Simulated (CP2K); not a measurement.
# C2H6BFN (SMILES N[B]CCF): a chain of runs

Wanted: a geometry optimisation (doublet C2H6BFN, GFN1-xTB), then energy and gradient (singlet C2H6BFN−, GFN1-xTB), then a geometry optimisation (singlet C2H6BFN−, GFN1-xTB), then energy and gradient (doublet C2H6BFN, GFN1-xTB) of C2H6BFN. 

The calculation is run with CP2K 2026.2.

2 further runs of the same task are left out: 1 that didn't finish, 1 set aside as unsound or not needed.

### 1 The structure to begin with

C2H6BFN has 11 atoms, charge 0, and is taken as a doublet. As SMILES, `N[B]CCF`. Geometry: relaxed at GFN2-xTB. This is one conformer, not always the lowest. The run starts from this shape.

Bond lengths: N1–B2 1.372 Å, B2–C3 1.592 Å, C3–C4 1.524 Å, C4–F5 1.379 Å, N1–H6 1.007 Å, N1–H7 1.016 Å, C3–H8 1.093 Å, C3–H9 1.097 Å, C4–H10 1.095 Å, C4–H11 1.097 Å. Some angles: N1–B2–C3 121.8°, B2–C3–C4 115.3°, C3–C4–F5 110.6°, B2–N1–H6 124.9°, B2–N1–H7 123.9°, B2–C3–H8 109.1°, B2–C3–H9 110.5°, C4–C3–H8 106.8°, C4–C3–H9 107.8°, C3–C4–H10 111.7°.

### 2 A structure relaxation at GFN1-xTB (run 1)

The input, molecule.xyz:

```xyz
11

N     -0.101570     1.323510     1.753860
B      0.519320     0.771140     0.662070
C     -0.301050     0.024240    -0.480060
C      0.441700    -1.106820    -1.180910
F      0.774630    -2.098070    -0.281360
H      0.368940     1.814010     2.497440
H     -1.101440     1.267600     1.926340
H     -0.579500     0.746410    -1.251840
H     -1.233890    -0.387080    -0.076220
H      1.383860    -0.762360    -1.619550
H     -0.170990    -1.592560    -1.949780
```

The input, job.inp:

```
&GLOBAL
 PROJECT job
 RUN_TYPE GEO_OPT
 PRINT_LEVEL LOW
&END GLOBAL

&FORCE_EVAL
 METHOD QUICKSTEP
 &DFT
  MULTIPLICITY 2
  UKS T
  ! Quickstep
  &QS
   METHOD XTB
   EPS_DEFAULT 1.0E-10
   &XTB
    GFN_TYPE TBLITE
    &TBLITE
     METHOD GFN1
    &END TBLITE
    CHECK_ATOMIC_CHARGES F
   &END XTB
  &END QS
  &POISSON
   PERIODIC NONE
   POISSON_SOLVER ANALYTIC
  &END POISSON
  &SCF
   SCF_GUESS ATOMIC
   EPS_SCF 1.0E-06
   MAX_SCF 150
   ADDED_MOS 2
   &DIAGONALIZATION
    ALGORITHM STANDARD
   &END DIAGONALIZATION
   &MIXING
    METHOD DIRECT_P_MIXING
    ALPHA 0.4
   &END MIXING
   &SMEAR ON
    METHOD FERMI_DIRAC
    ELECTRONIC_TEMPERATURE [K] 300
    FIXED_MAGNETIC_MOMENT 1.0
   &END SMEAR
  &END SCF
  ! extra output
  &PRINT
   &MOMENTS
    PERIODIC F
    REFERENCE COM
    MAX_MOMENT 1
   &END MOMENTS
   &MULLIKEN OFF
   &END MULLIKEN
   &HIRSHFELD OFF
   &END HIRSHFELD
  &END PRINT
 &END DFT
 ! structure
 &SUBSYS
  &CELL
   ABC 12.6 13.9 14.4
   PERIODIC NONE
  &END CELL
  &TOPOLOGY
   COORD_FILE_NAME molecule.xyz
   COORD_FILE_FORMAT XYZ
   &CENTER_COORDINATES
   &END CENTER_COORDINATES
  &END TOPOLOGY
 &END SUBSYS
&END FORCE_EVAL

! ionic moves
&MOTION
 &GEO_OPT
  OPTIMIZER BFGS
  MAX_ITER 100
  MAX_FORCE 4.5E-04
  RMS_FORCE 3.0E-04
 &END GEO_OPT
 &PRINT
  &TRAJECTORY
   &EACH
    GEO_OPT 1
   &END EACH
  &END TRAJECTORY
  &FORCES ON
   &EACH
    GEO_OPT 1
   &END EACH
  &END FORCES
  &RESTART OFF
  &END RESTART
  &RESTART_HISTORY OFF
  &END RESTART_HISTORY
 &END PRINT
&END MOTION
```

Launch:

```sh
$ OMP_NUM_THREADS=1 cp2k.psmp job.inp > job.out
```

What it wrote:

```text
CP2K| version string:                                       CP2K version 2026.2
[...]
 GLOBAL| Method name                                                        CP2K
[...]
 GLOBAL| Run type                                                        GEO_OPT
[...]
                             - Atoms:                                         11
[...]
                             - Spherical basis functions:                     32
[...]
 Number of electrons:                                                         15
[...]
  *** SCF run converged in    13 steps ***
[...]
 ENERGY| Total FORCE_EVAL ( QS ) energy [hartree]            -17.182464496544771
[...]
 OPT| Step number                                                              0
[...]
 OPT| Total energy [hartree]                                      -17.1824644965
[...]
 OPT| Step number                                                              6
[...]
 OPT| Total energy [hartree]                                      -17.1833822281
[...]
 OPT| Step number                                                              7
[...]
 OPT| Total energy [hartree]                                      -17.1833828994
[...]
 ***                    GEOMETRY OPTIMIZATION COMPLETED                      ***
[...]
  *** SCF run converged in     2 steps ***
[...]
  Fermi energy:                                                -0.28859313167243
[...]
 TB_DIPOLE| Moment [Debye]         -0.78495986       2.41877914       0.04326577
 TB_DIPOLE| Derivative [a.u.]       0.00000000       0.00000000       0.00000000
 ENERGY| Total FORCE_EVAL ( QS ) energy [hartree]            -17.183382899399220
[...]
```

Run time: 0.98 s. Hardware: 1 thread of AMD EPYC 9R45 (Zen 5), shared host; peak memory 0.19 GiB.

The path in brief:

| step | energy from the first frame kept (eV) |
| --- | --- |
| 0 | 0.0000 |
| 1 | -0.0207 |
| 2 | -0.0237 |
| 3 | -0.0245 |
| 4 | -0.0247 |
| 5 | -0.0249 |
| 6 | -0.0250 |
| 7 | -0.0250 |

After the run. Bond lengths: N1–B2 1.393 Å, B2–C3 1.598 Å, C3–C4 1.522 Å, C4–F5 1.373 Å, N1–H6 1.003 Å, N1–H7 1.008 Å, C3–H8 1.094 Å, C3–H9 1.096 Å, C4–H10 1.097 Å, C4–H11 1.097 Å. Some angles: N1–B2–C3 119.2°, B2–C3–C4 113.9°, C3–C4–F5 109.5°, B2–N1–H6 121.9°, B2–N1–H7 124.6°, B2–C3–H8 107.8°, B2–C3–H9 111.1°, C4–C3–H8 107.5°, C4–C3–H9 108.8°, C3–C4–H10 111.6°.

### 3 The singlet anion: energy and forces at GFN1-xTB (run 2)

The input, molecule.xyz:

```xyz
11

N      6.110403     8.409155     8.672437
B      6.768792     7.852383     7.578733
C      5.915542     7.109279     6.450271
C      6.666987     5.987042     5.749277
F      6.989553     5.011776     6.660876
H      6.605139     8.896326     9.396251
H      5.118602     8.343821     8.837246
H      5.648103     7.849960     5.690874
H      4.982944     6.706404     6.861690
H      7.610069     6.341889     5.316034
H      6.059048     5.504308     4.974166
```

The input, qs.inp:

```
&GLOBAL
  PROJECT_NAME qs
  RUN_TYPE ENERGY_FORCE
  PRINT_LEVEL MEDIUM
&END GLOBAL

&FORCE_EVAL
  METHOD Quickstep
  &DFT
    CHARGE -1
    &QS
      METHOD XTB
      EPS_DEFAULT 1.0E-10
      &XTB
        GFN_TYPE TBLITE
        &TBLITE
          METHOD GFN1
        &END TBLITE
        CHECK_ATOMIC_CHARGES F
      &END XTB
    &END QS
    &POISSON
      PERIODIC NONE
      POISSON_SOLVER ANALYTIC
    &END POISSON
    &SCF
      SCF_GUESS ATOMIC
      EPS_SCF 1.0E-06
      MAX_SCF 150
      ADDED_MOS 2
      &DIAGONALIZATION
        ALGORITHM STANDARD
      &END DIAGONALIZATION
      &MIXING
        METHOD DIRECT_P_MIXING
        ALPHA 0.4
      &END MIXING
    &END SCF
    &PRINT
      &MOMENTS
        PERIODIC F
        REFERENCE COM
        MAX_MOMENT 1
      &END MOMENTS
      &MO ON
        ENERGIES T
        OCCUPATION_NUMBERS T
        NDIGITS 6
        &EACH
          QS_SCF 0
        &END EACH
        ADD_LAST NUMERIC
      &END MO
      &HIRSHFELD OFF
      &END HIRSHFELD
    &END PRINT
  &END DFT
  &SUBSYS
    &CELL
      ABC 12.6 13.9 14.4
      PERIODIC NONE
    &END CELL
    &TOPOLOGY
      COORD_FILE_NAME molecule.xyz
      COORD_FILE_FORMAT XYZ
      &CENTER_COORDINATES
      &END CENTER_COORDINATES
    &END TOPOLOGY
  &END SUBSYS
  &PRINT
    &FORCES ON
    &END FORCES
  &END PRINT
&END FORCE_EVAL
```

Launch:

```sh
$ OMP_NUM_THREADS=1 cp2k.psmp qs.inp > qs.out
```

What it wrote:

```text
CP2K| version string:                                       CP2K version 2026.2
[...]
 GLOBAL| Method name                                                        CP2K
[...]
 GLOBAL| Run type                                                   ENERGY_FORCE
[...]
                             - Atoms:                                         11
[...]
                             - Spherical basis functions:                     32
[...]
 Number of electrons:                                                         30
[...]
  *** SCF run converged in    12 steps ***
[...]
  Fermi energy:                                                 0.01006397356552
[...]
 TB_DIPOLE| Moment [Debye]         -0.98861755      -1.90178551      -1.93332660
 TB_DIPOLE| Derivative [a.u.]       0.00000000       0.00000000       0.00000000
[...]
 ENERGY| Total FORCE_EVAL ( QS ) energy [hartree]            -17.354043647847107
 FORCES| Atomic forces [hartree/bohr]
 FORCES|   Atom     x               y               z               |f|
 FORCES|      1 -3.80992093E-02  2.20659504E-03  1.26469982E-02   4.02040467E-02
 FORCES|      2  8.74419233E-02  8.24791768E-03 -1.37787822E-02   8.89042909E-02
 FORCES|      3 -3.20906365E-02 -4.12112336E-03  3.11876282E-03   3.25041426E-02
 FORCES|      4 -3.32099863E-03  1.25264449E-02  4.69694151E-03   1.37841254E-02
 FORCES|      5  2.72667208E-03 -1.13072557E-02  2.11987305E-03   1.18229706E-02
 FORCES|      6  1.89399458E-03 -2.26404112E-03 -4.12894877E-03   5.07556062E-03
 FORCES|      7 -9.53846208E-03  2.64076108E-03  6.57173055E-03   1.18803838E-02
 FORCES|      8 -6.06521548E-05  7.17817389E-04 -2.76876224E-03   2.86094125E-03
 FORCES|      9 -1.03731050E-02 -6.96299857E-03 -5.61104971E-03   1.36955662E-02
 FORCES|     10  1.58294303E-03  7.22476807E-04 -2.74265980E-05   1.74023952E-03
 FORCES|     11 -1.62469399E-04 -2.40659414E-03 -2.83933662E-03   3.72557701E-03
 FORCES| Sum    -5.67308787E-17 -7.02563008E-17 -1.29670580E-16
 FORCES| Total atomic force                                       1.58015188E-16
[...]
```

It took 0.82 s on 1 thread of AMD EPYC 9R45 (Zen 5), shared host; peak memory 0.19 GiB.

### 4 The singlet anion: a geometry optimisation at GFN1-xTB (run 3)

molecule.xyz is that of step 3.

qs.inp, as its differences from that of step 3:

```diff
@@ -1,5 +1,5 @@
 &GLOBAL
-  PROJECT_NAME qs
-  RUN_TYPE ENERGY_FORCE
-  PRINT_LEVEL MEDIUM
+  PROJECT qs
+  RUN_TYPE GEO_OPT
+  PRINT_LEVEL LOW
 &END GLOBAL
@@ -7,3 +7,3 @@
 &FORCE_EVAL
-  METHOD Quickstep
+  METHOD QUICKSTEP
   &DFT
@@ -44,11 +44,4 @@
       &END MOMENTS
-      &MO ON
-        ENERGIES T
-        OCCUPATION_NUMBERS T
-        NDIGITS 6
-        &EACH
-          QS_SCF 0
-        &END EACH
-        ADD_LAST NUMERIC
-      &END MO
+      &MULLIKEN OFF
+      &END MULLIKEN
       &HIRSHFELD OFF
@@ -69,6 +62,27 @@
   &END SUBSYS
+&END FORCE_EVAL
+
+&MOTION
+  &GEO_OPT
+    OPTIMIZER BFGS
+    MAX_ITER 100
+    MAX_FORCE 4.5E-04
+    RMS_FORCE 3.0E-04
+  &END GEO_OPT
   &PRINT
+    &TRAJECTORY
+      &EACH
+        GEO_OPT 1
+      &END EACH
+    &END TRAJECTORY
     &FORCES ON
+      &EACH
+        GEO_OPT 1
+      &END EACH
     &END FORCES
+    &RESTART OFF
+    &END RESTART
+    &RESTART_HISTORY OFF
+    &END RESTART_HISTORY
   &END PRINT
-&END FORCE_EVAL
+&END MOTION
```

Launch:

```sh
$ OMP_NUM_THREADS=1 cp2k.psmp qs.inp > qs.out
```

What it wrote:

```text
CP2K| version string:                                       CP2K version 2026.2
[...]
 GLOBAL| Method name                                                        CP2K
[...]
 GLOBAL| Run type                                                        GEO_OPT
[...]
                             - Atoms:                                         11
[...]
                             - Spherical basis functions:                     32
[...]
 Number of electrons:                                                         30
[...]
  *** SCF run converged in    12 steps ***
[...]
 ENERGY| Total FORCE_EVAL ( QS ) energy [hartree]            -17.354043647847107
[...]
 OPT| Step number                                                              0
[...]
 OPT| Total energy [hartree]                                      -17.3540436478
[...]
 OPT| Step number                                                             78
[...]
 OPT| Total energy [hartree]                                      -17.3804217119
[...]
 OPT| Step number                                                             79
[...]
 OPT| Total energy [hartree]                                      -17.3804218666
[...]
 ***                    GEOMETRY OPTIMIZATION COMPLETED                      ***
[...]
  *** SCF run converged in     1 steps ***
[...]
  Fermi energy:                                                -0.01316949866113
[...]
 TB_DIPOLE| Moment [Debye]         -0.56889733      -1.89816948      -0.67733456
 TB_DIPOLE| Derivative [a.u.]       0.00000000       0.00000000       0.00000000
 ENERGY| Total FORCE_EVAL ( QS ) energy [hartree]            -17.380421866573030
[...]
```

Run time: 2 s. Hardware: 1 thread of AMD EPYC 9R45 (Zen 5), shared host; peak memory 0.19 GiB.

Steps, from the record of the run:

| step | energy from the first frame kept (eV) |
| --- | --- |
| 0 | 0.0000 |
| 4 | -0.4740 |
| 8 | -0.5018 |
| 12 | -0.5091 |
| 16 | -0.5166 |
| 20 | -0.5235 |
| 24 | -0.5300 |
| 28 | -0.3706 |
| 32 | -0.5503 |
| 36 | -0.3680 |
| 40 | -0.5740 |
| 44 | -0.5786 |
| 48 | -0.5867 |
| 52 | -0.6020 |
| 56 | -0.6466 |
| 60 | -0.6952 |
| 64 | -0.7054 |
| 68 | -0.7154 |
| 72 | -0.7174 |
| 76 | -0.7178 |
| 79 | -0.7178 |

After the run. Bond lengths: N1–B2 1.455 Å, B2–C3 1.714 Å, C3–C4 1.502 Å, C4–F5 1.413 Å, N1–H6 1.004 Å, N1–H7 1.010 Å, C3–H8 1.098 Å, C3–H9 1.098 Å, C4–H10 1.097 Å, C4–H11 1.098 Å. Some angles: N1–B2–C3 101.6°, B2–C3–C4 107.7°, C3–C4–F5 113.1°, B2–N1–H6 118.5°, B2–N1–H7 127.8°, B2–C3–H8 111.8°, B2–C3–H9 110.7°, C4–C3–H8 109.4°, C4–C3–H9 109.4°, C3–C4–H10 111.9°.

### 5 Energy and forces at GFN1-xTB (run 4)

The input, molecule.xyz:

```xyz
11

N      5.938637     8.888857     8.105858
B      6.801407     8.225293     7.139797
C      6.009191     6.717446     6.946532
C      6.758942     5.938776     5.904213
F      6.206557     4.660257     5.662936
H      6.180697     9.815209     8.408595
H      5.096478     8.530460     8.533234
H      4.965295     6.842433     6.628292
H      6.007952     6.155379     7.889710
H      7.798356     5.750766     6.202140
H      6.750198     6.442734     4.929215
```

The input, qs.inp:

```
&GLOBAL
    PROJECT_NAME qs
    RUN_TYPE ENERGY_FORCE
    PRINT_LEVEL MEDIUM
&END GLOBAL

&FORCE_EVAL
    METHOD Quickstep
    &DFT
        MULTIPLICITY 2
        UKS T
        &QS
            METHOD XTB
            EPS_DEFAULT 1.0E-10
            &XTB
                GFN_TYPE TBLITE
                &TBLITE
                    METHOD GFN1
                &END TBLITE
                CHECK_ATOMIC_CHARGES F
            &END XTB
        &END QS
        &POISSON
            PERIODIC NONE
            POISSON_SOLVER ANALYTIC
        &END POISSON
        &SCF
            SCF_GUESS ATOMIC
            EPS_SCF 1.0E-06
            MAX_SCF 150
            ADDED_MOS 2
            &DIAGONALIZATION
                ALGORITHM STANDARD
            &END DIAGONALIZATION
            &MIXING
                METHOD DIRECT_P_MIXING
                ALPHA 0.4
            &END MIXING
            &SMEAR ON
                METHOD FERMI_DIRAC
                ELECTRONIC_TEMPERATURE [K] 300
                FIXED_MAGNETIC_MOMENT 1.0
            &END SMEAR
        &END SCF
        &PRINT
            &MOMENTS
                PERIODIC F
                REFERENCE COM
                MAX_MOMENT 1
            &END MOMENTS
            &MO ON
                ENERGIES T
                OCCUPATION_NUMBERS T
                NDIGITS 6
                &EACH
                    QS_SCF 0
                &END EACH
                ADD_LAST NUMERIC
            &END MO
            &HIRSHFELD OFF
            &END HIRSHFELD
        &END PRINT
    &END DFT
    &SUBSYS
        &CELL
            ABC 12.8 15.2 13.6
            PERIODIC NONE
        &END CELL
        &TOPOLOGY
            COORD_FILE_NAME molecule.xyz
            COORD_FILE_FORMAT XYZ
            &CENTER_COORDINATES
            &END CENTER_COORDINATES
        &END TOPOLOGY
    &END SUBSYS
    &PRINT
        &FORCES ON
        &END FORCES
    &END PRINT
&END FORCE_EVAL
```

Launch:

```sh
$ OMP_NUM_THREADS=1 cp2k.psmp qs.inp > qs.out
```

What it wrote:

```text
CP2K| version string:                                       CP2K version 2026.2
[...]
 GLOBAL| Method name                                                        CP2K
[...]
 GLOBAL| Run type                                                   ENERGY_FORCE
[...]
                             - Atoms:                                         11
[...]
                             - Spherical basis functions:                     32
[...]
 Number of electrons:                                                         15
[...]
  *** SCF run converged in    14 steps ***
[...]
  Fermi energy:                                                -0.32551396279740
[...]
 TB_DIPOLE| Moment [Debye]          0.46175614       3.44318786       1.45361184
 TB_DIPOLE| Derivative [a.u.]       0.00000000       0.00000000       0.00000000
[...]
 ENERGY| Total FORCE_EVAL ( QS ) energy [hartree]            -17.167748849804120
 FORCES| Atomic forces [hartree/bohr]
 FORCES|   Atom     x               y               z               |f|
 FORCES|      1  3.17389179E-02  5.01909081E-03 -2.03964383E-02   3.80600167E-02
 FORCES|      2 -6.46730077E-02 -2.20847592E-02  3.56172172E-02   7.70643930E-02
 FORCES|      3  1.99942976E-02  1.10551242E-02 -8.47865970E-03   2.43695584E-02
 FORCES|      4  9.70470386E-04 -2.09756875E-02 -1.22791743E-02   2.43248721E-02
 FORCES|      5  3.94068925E-03  1.74327912E-02  6.28721271E-03   1.89462472E-02
 FORCES|      6 -2.40076489E-03  1.90370687E-03  2.69333430E-03   4.07943887E-03
 FORCES|      7  5.93316999E-03 -1.53649566E-03 -5.10382783E-03   7.97573718E-03
 FORCES|      8  4.83110750E-03  4.20707390E-03  1.87293741E-03   6.67435128E-03
 FORCES|      9  1.49122080E-03  5.30035376E-03 -1.57893348E-03   5.72804682E-03
 FORCES|     10 -1.14222140E-03 -3.83605439E-05  3.43719982E-04   1.19343398E-03
 FORCES|     11 -6.83879455E-04 -2.82837728E-04  1.02261205E-03   1.26230887E-03
 FORCES| Sum    -5.26922256E-17  1.47939386E-16  2.03830008E-17
 FORCES| Total atomic force                                       1.58360347E-16
[...]
```

Run time: 0.8 s. Hardware: 1 thread of AMD EPYC 9R45 (Zen 5), shared host; peak memory 0.19 GiB.

### 6 Summary of results

| quantity | value |
| --- | --- |
| run 1, GFN1-xTB: total energy at the end | -17.18338 Eh |
| run 1, GFN1-xTB: dipole moment (from atomic charges alone) | 2.54 D |
| singlet anion, run 2: total energy | -17.35404 Eh |
| singlet anion, run 2: HOMO energy | -1.77 eV |
| singlet anion, run 2: LUMO energy | 1.17 eV |
| singlet anion, run 2: HOMO–LUMO gap | 2.94 eV |
| singlet anion, run 2: largest force on an atom | 4.572 eV/Å |
| singlet anion, run 3: total energy at the end | -17.38042 Eh |
| run 4, GFN1-xTB: total energy | -17.16775 Eh |
| run 4, GFN1-xTB: dipole moment (from atomic charges alone) | 3.77 D |
| run 4, GFN1-xTB: HOMO energy (highest over α and β) | -10.08 eV |
| run 4, GFN1-xTB: LUMO energy (lowest over α and β) | -9.14 eV |
| run 4, GFN1-xTB: largest force on an atom | 3.963 eV/Å |
| adiabatic electron affinity (to the singlet anion, no zero-point term) | 5.362 eV |

In words: No empirical shift is applied, and without it xTB methods put this difference several eV too high. The largest force (run 4, GFN1-xTB) is 3.96 eV/Å: the shape isn't a stationary point for this species at this level. The adiabatic electron affinity (to the singlet anion, no zero-point term) is 5.36 eV (124 kcal/mol). The dipole (run 1, GFN1-xTB) comes from point charges on the atoms alone, without atomic dipoles, so it is partial. The optimisation (run 1, GFN1-xTB) took 7 steps and changed the energy by -0.025 eV. The optimisation (singlet anion, run 3) took 79 steps and changed the energy by -0.718 eV.
